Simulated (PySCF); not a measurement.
**Ways to converge the SCF of BeI⁺**

The same problem is solved with other solver options, one edit a run.

Program: PySCF 2.14.0. Level of theory: each script names its method and basis. These are calculated values, not measurements.

1 further run of the same task is left out (it didn't finish).

**1. The starting structure**

BeI⁺: 2 atoms, charge 1, spin multiplicity 1.

Bond lengths: Be1–I2 2.314 Å.

**2. The run that the others are compared with**

input.py

```python
from pyscf import gto, scf, mp

mol = gto.M(
    atom='Be 0 0 0; I 0 0 2.314',
    basis='x2c-svpall',
    charge=1,
    spin=0,
    verbose=4,
)
mf = scf.RHF(mol)
mf = mf.sfx2c1e()
mf.kernel()
mp.MP2(mf, frozen=18).kernel()
mf.dip_moment()
print('orbital energies (hartree):', mf.mo_energy[..., max(0, mol.nelec[1]-3):mol.nelec[0]+3].round(4))
```

Run with:

```
$ OMP_NUM_THREADS=1 python input.py
```

Its log is not repeated here.

Base result: E(SCF) = -7126.402322 Eh, 10 cycles, E(MP2) − E(SCF) = -0.12752 Eh.

The bond length is a typed value, not an optimised one. The dipole of an ion depends on the origin.

**3. Damping 0.8**

Variant 1 changes damping: none → 0.8.

input.py: that of step 2 with these lines changed.

```diff
@@ -11,2 +11,4 @@
 mf = mf.sfx2c1e()
+mf.damp = 0.8
+mf.diis_start_cycle = 8
 mf.kernel()
```

Run with:

```
$ OMP_NUM_THREADS=1 python input.py
```

Output, cut to the lines that bear on the results:

```text
[lines on the frontier levels of each cycle are left out]
PySCF version 2.14.0

[INPUT] verbose = 4
[INPUT] num. atoms = 2
[INPUT] num. electrons = 56
[INPUT] charge = 1
[INPUT] spin (= nelec alpha-beta = 2S) = 0
[INPUT] symmetry False subgroup None
[INPUT] Mole.unit = angstrom
[INPUT] Symbol           X                Y                Z      unit          X                Y                Z       unit  Magmom
[INPUT]  1 Be     0.000000000000   0.000000000000   0.000000000000 AA    0.000000000000   0.000000000000   0.000000000000 Bohr   0.0
[INPUT]  2 I      0.000000000000   0.000000000000   2.314000000000 AA    0.000000000000   0.000000000000   4.372826252244 Bohr   0.0

nuclear repulsion = 48.4812310782368
number of shells = 5
number of NR pGTOs = 124
number of NR cGTOs = 45
basis = x2c-svpall
ecp = {}

******** <class 'pyscf.x2c.sfx2c1e.sfX2C1eRHF'> ********
method = sfX2C1eRHF
initial guess = minao
damping factor = 0.8
level_shift factor = 0
DIIS = <class 'pyscf.scf.diis.CDIIS'>
diis_start_cycle = 8
diis_space = 8
diis_damp = 0
SCF conv_tol = 1e-09
SCF conv_tol_grad = None
SCF max_cycles = 50
direct_scf = True
direct_scf_tol = 1e-13

******** <class 'pyscf.x2c.sfx2c1e.SpinFreeX2CHelper'> ********
approx = 1e
xuncontract = 1
Set gradient conv threshold to 3.16228e-05
Initial guess from minao.
init E= -7126.68582798209
cycle= 1 E= -7126.35821900869  delta_E= 0.328  |g|= 0.242  |ddm|= 1.75
cycle= 2 E= -7126.37334095124  delta_E= -0.0151  |g|= 0.188  |ddm|= 0.136
cycle= 3 E= -7126.38273259245  delta_E= -0.00939  |g|= 0.148  |ddm|= 0.108
cycle= 4 E= -7126.38871619182  delta_E= -0.00598  |g|= 0.119  |ddm|= 0.0862
cycle= 5 E= -7126.3926311537  delta_E= -0.00391  |g|= 0.0966  |ddm|= 0.0693
cycle= 6 E= -7126.39526134496  delta_E= -0.00263  |g|= 0.0797  |ddm|= 0.0561
cycle= 7 E= -7126.39707399276  delta_E= -0.00181  |g|= 0.0665  |ddm|= 0.0459
cycle= 8 E= -7126.4012851425  delta_E= -0.00421  |g|= 0.0269  |ddm|= 0.193
cycle= 9 E= -7126.40200936291  delta_E= -0.000724  |g|= 0.0128  |ddm|= 0.0785
cycle= 10 E= -7126.4022067537  delta_E= -0.000197  |g|= 0.00681  |ddm|= 0.0314
cycle= 11 E= -7126.4023099839  delta_E= -0.000103  |g|= 0.00221  |ddm|= 0.0365
cycle= 12 E= -7126.40232169375  delta_E= -1.17e-05  |g|= 0.000663  |ddm|= 0.0148
cycle= 13 E= -7126.4023224139  delta_E= -7.2e-07  |g|= 0.000147  |ddm|= 0.00365
cycle= 14 E= -7126.40232244323  delta_E= -2.93e-08  |g|= 2.29e-05  |ddm|= 0.000697
cycle= 15 E= -7126.40232244356  delta_E= -3.27e-10  |g|= 4.45e-06  |ddm|= 0.000106
Extra cycle  E= -7126.40232244357  delta_E= -9.09e-12  |g|= 2.38e-06  |ddm|= 1.17e-05
converged SCF energy = -7126.40232244357

******** <class 'pyscf.mp.mp2.RMP2'> ********
nocc = 10, nmo = 27
frozen orbitals 18
E(RMP2) = -7126.52984341989  E_corr = -0.127520976322018
E(SCS-RMP2) = -7126.52273320981  E_corr = -0.120410766243764
E_corr(same-spin) = -0.037632006164605
E_corr(oppo-spin) = -0.0898889701574131
Dipole moment(X, Y, Z, Debye): -0.00000,  0.00000, -0.35298
orbital energies (hartree): [-0.6621 -0.5726 -0.5726 -0.2873 -0.1756 -0.1756]
```

It took 1.4 s on 1 thread of Arm Neoverse V1, shared host.

This run: E(SCF) = -7126.402322 Eh (no change), 15 cycles, E(MP2) − E(SCF) = -0.12752 Eh.

The script also starts DIIS later, which adds to the count of cycles.

**4. Initial guess 1e**

Variant 2 changes initial guess: minao → 1e.

input.py: that of step 2 with these lines changed.

```diff
@@ -11,2 +11,3 @@
 mf = mf.sfx2c1e()
+mf.init_guess = '1e'
 mf.kernel()
```

Run with:

```
$ OMP_NUM_THREADS=1 python input.py
```

Output, cut to the lines that bear on the results:

```text
[lines on the frontier levels of each cycle are left out]
[... 22 set-up lines left out, the same as in an earlier log ...]
initial guess = 1e
damping factor = 0
[... 2 set-up lines left out, the same as in an earlier log ...]
diis_start_cycle = 1
[... 12 set-up lines left out, the same as in an earlier log ...]
Initial guess from hcore.
init E= -7106.98088285291
cycle= 1 E= -7114.61533287684  delta_E= -7.63  |g|= 3.57  |ddm|= 22.7
cycle= 2 E= -7124.16863631466  delta_E= -9.55  |g|= 2.08  |ddm|=   12
cycle= 3 E= -7126.18903433385  delta_E= -2.02  |g|=  0.6  |ddm|= 5.82
cycle= 4 E= -7126.3951864429  delta_E= -0.206  |g|= 0.0989  |ddm|= 1.66
cycle= 5 E= -7126.40058724293  delta_E= -0.0054  |g|= 0.0541  |ddm|= 0.339
cycle= 6 E= -7126.40204563069  delta_E= -0.00146  |g|= 0.0119  |ddm|= 0.108
cycle= 7 E= -7126.40226345546  delta_E= -0.000218  |g|= 0.00521  |ddm|= 0.0487
cycle= 8 E= -7126.4023159083  delta_E= -5.25e-05  |g|= 0.00165  |ddm|= 0.0264
cycle= 9 E= -7126.40232239064  delta_E= -6.48e-06  |g|= 0.00031  |ddm|= 0.0138
cycle= 10 E= -7126.40232244318  delta_E= -5.25e-08  |g|= 2.45e-05  |ddm|= 0.000738
cycle= 11 E= -7126.40232244355  delta_E= -3.72e-10  |g|= 4.91e-06  |ddm|= 8.79e-05
Extra cycle  E= -7126.40232244357  delta_E= -1.46e-11  |g|= 1.78e-06  |ddm|= 1.2e-05
converged SCF energy = -7126.40232244357

******** <class 'pyscf.mp.mp2.RMP2'> ********
nocc = 10, nmo = 27
frozen orbitals 18
E(RMP2) = -7126.52984347565  E_corr = -0.127521032079831
E(SCS-RMP2) = -7126.5227332547  E_corr = -0.120410811137516
E_corr(same-spin) = -0.0376320315672482
E_corr(oppo-spin) = -0.0898890005125831
Dipole moment(X, Y, Z, Debye): -0.00000,  0.00000, -0.35298
orbital energies (hartree): [-0.6621 -0.5726 -0.5726 -0.2873 -0.1756 -0.1756]
```

Run time: 1.4 s. Hardware: 1 thread of Arm Neoverse V1, shared host.

This run: E(SCF) = -7126.402322 Eh (no change), 11 cycles, E(MP2) − E(SCF) = -0.12752 Eh.

**5. Convergence threshold 1e-07 hartree**

Variant 3 changes convergence threshold: default → 1e-07 hartree.

input.py: that of step 2 with these lines changed.

```diff
@@ -11,2 +11,3 @@
 mf = mf.sfx2c1e()
+mf.conv_tol = 1e-07
 mf.kernel()
```

Run with:

```
$ OMP_NUM_THREADS=1 python input.py
```

Output, cut to the lines that bear on the results:

```text
[lines on the frontier levels of each cycle are left out]
[... 29 set-up lines left out, the same as in an earlier log ...]
SCF conv_tol = 1e-07
[... 8 set-up lines left out, the same as in an earlier log ...]
Set gradient conv threshold to 0.000316228
[... 1 set-up line left out, the same as in an earlier log ...]
init E= -7126.68582798209
cycle= 1 E= -7126.35821900869  delta_E= 0.328  |g|= 0.242  |ddm|= 1.75
cycle= 2 E= -7126.39570620107  delta_E= -0.0375  |g|= 0.113  |ddm|= 0.736
cycle= 3 E= -7126.40127583086  delta_E= -0.00557  |g|= 0.0263  |ddm|= 0.225
cycle= 4 E= -7126.40208817349  delta_E= -0.000812  |g|= 0.01  |ddm|= 0.0722
cycle= 5 E= -7126.40225962847  delta_E= -0.000171  |g|= 0.00477  |ddm|= 0.0367
cycle= 6 E= -7126.40231911619  delta_E= -5.95e-05  |g|= 0.00122  |ddm|= 0.0325
cycle= 7 E= -7126.40232233866  delta_E= -3.22e-06  |g|= 0.000284  |ddm|= 0.00805
cycle= 8 E= -7126.40232244046  delta_E= -1.02e-07  |g|= 4.87e-05  |ddm|= 0.00136
cycle= 9 E= -7126.40232244354  delta_E= -3.07e-09  |g|= 6.63e-06  |ddm|= 0.000232
Extra cycle  E= -7126.40232244357  delta_E= -3.27e-11  |g|= 2.33e-06  |ddm|= 2.44e-05
converged SCF energy = -7126.40232244357

******** <class 'pyscf.mp.mp2.RMP2'> ********
nocc = 10, nmo = 27
frozen orbitals 18
E(RMP2) = -7126.52984319597  E_corr = -0.127520752399557
E(SCS-RMP2) = -7126.52273299794  E_corr = -0.120410554375927
E_corr(same-spin) = -0.0376319405810098
E_corr(oppo-spin) = -0.0898888118185472
Dipole moment(X, Y, Z, Debye): -0.00000,  0.00000, -0.35303
orbital energies (hartree): [-0.6621 -0.5726 -0.5726 -0.2873 -0.1756 -0.1756]
```

Run time: 1.4 s. Hardware: 1 thread of Arm Neoverse V1, shared host.

This run: E(SCF) = -7126.402322 Eh (no change), 9 cycles, E(MP2) − E(SCF) = -0.12752 Eh.

**6. Level shift 0.3 hartree**

Variant 4 changes level shift: none → 0.3 hartree.

input.py: that of step 2 with these lines changed.

```diff
@@ -11,2 +11,3 @@
 mf = mf.sfx2c1e()
+mf.level_shift = 0.3
 mf.kernel()
```

Run with:

```
$ OMP_NUM_THREADS=1 python input.py
```

Output, cut to the lines that bear on the results:

```text
[lines on the frontier levels of each cycle are left out]
[... 24 set-up lines left out, the same as in an earlier log ...]
level_shift factor = 0.3
[... 15 set-up lines left out, the same as in an earlier log ...]
init E= -7126.68582798209
cycle= 1 E= -7126.33628319255  delta_E= 0.35  |g|= 0.296  |ddm|= 1.75
cycle= 2 E= -7126.38904258185  delta_E= -0.0528  |g|= 0.0975  |ddm|= 0.557
cycle= 3 E= -7126.39663349326  delta_E= -0.00759  |g|= 0.0511  |ddm|= 0.181
cycle= 4 E= -7126.39992317922  delta_E= -0.00329  |g|= 0.0291  |ddm|= 0.111
cycle= 5 E= -7126.40149438143  delta_E= -0.00157  |g|= 0.0165  |ddm|= 0.0889
cycle= 6 E= -7126.40209235776  delta_E= -0.000598  |g|= 0.00886  |ddm|= 0.0646
cycle= 7 E= -7126.40226592882  delta_E= -0.000174  |g|= 0.0045  |ddm|= 0.0369
cycle= 8 E= -7126.40231121294  delta_E= -4.53e-05  |g|= 0.00208  |ddm|= 0.02
cycle= 9 E= -7126.40232022981  delta_E= -9.02e-06  |g|= 0.000974  |ddm|= 0.00855
cycle= 10 E= -7126.40232200031  delta_E= -1.77e-06  |g|= 0.000435  |ddm|= 0.00368
cycle= 11 E= -7126.40232235668  delta_E= -3.56e-07  |g|= 0.000192  |ddm|= 0.00156
cycle= 12 E= -7126.40232242599  delta_E= -6.93e-08  |g|= 8.7e-05  |ddm|= 0.000659
cycle= 13 E= -7126.40232244012  delta_E= -1.41e-08  |g|= 3.83e-05  |ddm|= 0.000289
cycle= 14 E= -7126.40232244288  delta_E= -2.76e-09  |g|= 1.72e-05  |ddm|= 0.000125
cycle= 15 E= -7126.40232244344  delta_E= -5.54e-10  |g|= 7.69e-06  |ddm|= 5.56e-05
Extra cycle  E= -7126.40232244354  delta_E= -9.91e-11  |g|= 3.89e-06  |ddm|= 2.21e-05
converged SCF energy = -7126.40232244354

******** <class 'pyscf.mp.mp2.RMP2'> ********
nocc = 10, nmo = 27
frozen orbitals 18
E(RMP2) = -7126.5298432487  E_corr = -0.127520805167023
E(SCS-RMP2) = -7126.52273307879  E_corr = -0.120410635250603
E_corr(same-spin) = -0.0376319203267206
E_corr(oppo-spin) = -0.0898888848403025
Dipole moment(X, Y, Z, Debye): -0.00000,  0.00000, -0.35296
orbital energies (hartree): [-0.6621 -0.5726 -0.5726 -0.2873 -0.1756 -0.1756]
```

Wall time 1.4 s (1 thread of Arm Neoverse V1, shared host).

Result: E(SCF) = -7126.402322 Eh (no change), 15 cycles, E(MP2) − E(SCF) = -0.12752 Eh.

**7. Comparison**

| run | E(SCF) (hartree) | from base (eV) | cycles | gap (eV) | after the SCF |
| --- | --- | --- | --- | --- | --- |
| base | -7126.402322 | 0 | 10 | 7.76 | MP2 correlation -3.470 eV, core frozen |
| damping 0.8 | -7126.402322 | 0.0000 | 15 | 7.76 | MP2 correlation -3.470 eV, core frozen |
| initial guess 1e | -7126.402322 | 0.0000 | 11 | 7.76 | MP2 correlation -3.470 eV, core frozen |
| convergence threshold 1e-07 hartree | -7126.402322 | 0.0000 | 9 | 7.76 | MP2 correlation -3.470 eV, core frozen |
| level shift 0.3 hartree | -7126.402322 | 0.0000 | 15 | 7.76 | MP2 correlation -3.470 eV, core frozen |

Wall time on 1 thread of Arm Neoverse V1, shared host, start-up included: base 1.4 s; damping 0.8 1.4 s; initial guess 1e 1.4 s; convergence threshold 1e-07 hartree 1.4 s; level shift 0.3 hartree 1.4 s.

Distance from each run's final energy (log10 hartree) by cycle:

| run | cycle 1 | cycle 2 | cycle 3 | cycle 5 | cycle 8 | cycle 12 |
| --- | --- | --- | --- | --- | --- | --- |
| base | -1.4 | -2.2 | -3.0 | -4.2 | -8.5 | done |
| damping 0.8 | -1.4 | -1.5 | -1.7 | -2.0 | -3.0 | -6.1 |
| initial guess 1e | 1.1 | 0.3 | -0.7 | -2.8 | -5.2 | done |
| convergence threshold 1e-07 hartree | -1.4 | -2.2 | -3.0 | -4.2 | -8.5 | done |
| level shift 0.3 hartree | -1.2 | -1.9 | -2.2 | -3.1 | -4.9 | -7.8 |

What this shows: The SCF energy stays the same, to the digits that matter, with damping 0.8 or initial guess 1e or convergence threshold 1e-07 hartree or level shift 0.3 hartree. The base needs 10 cycles and the run with damping 0.8 needs 15.
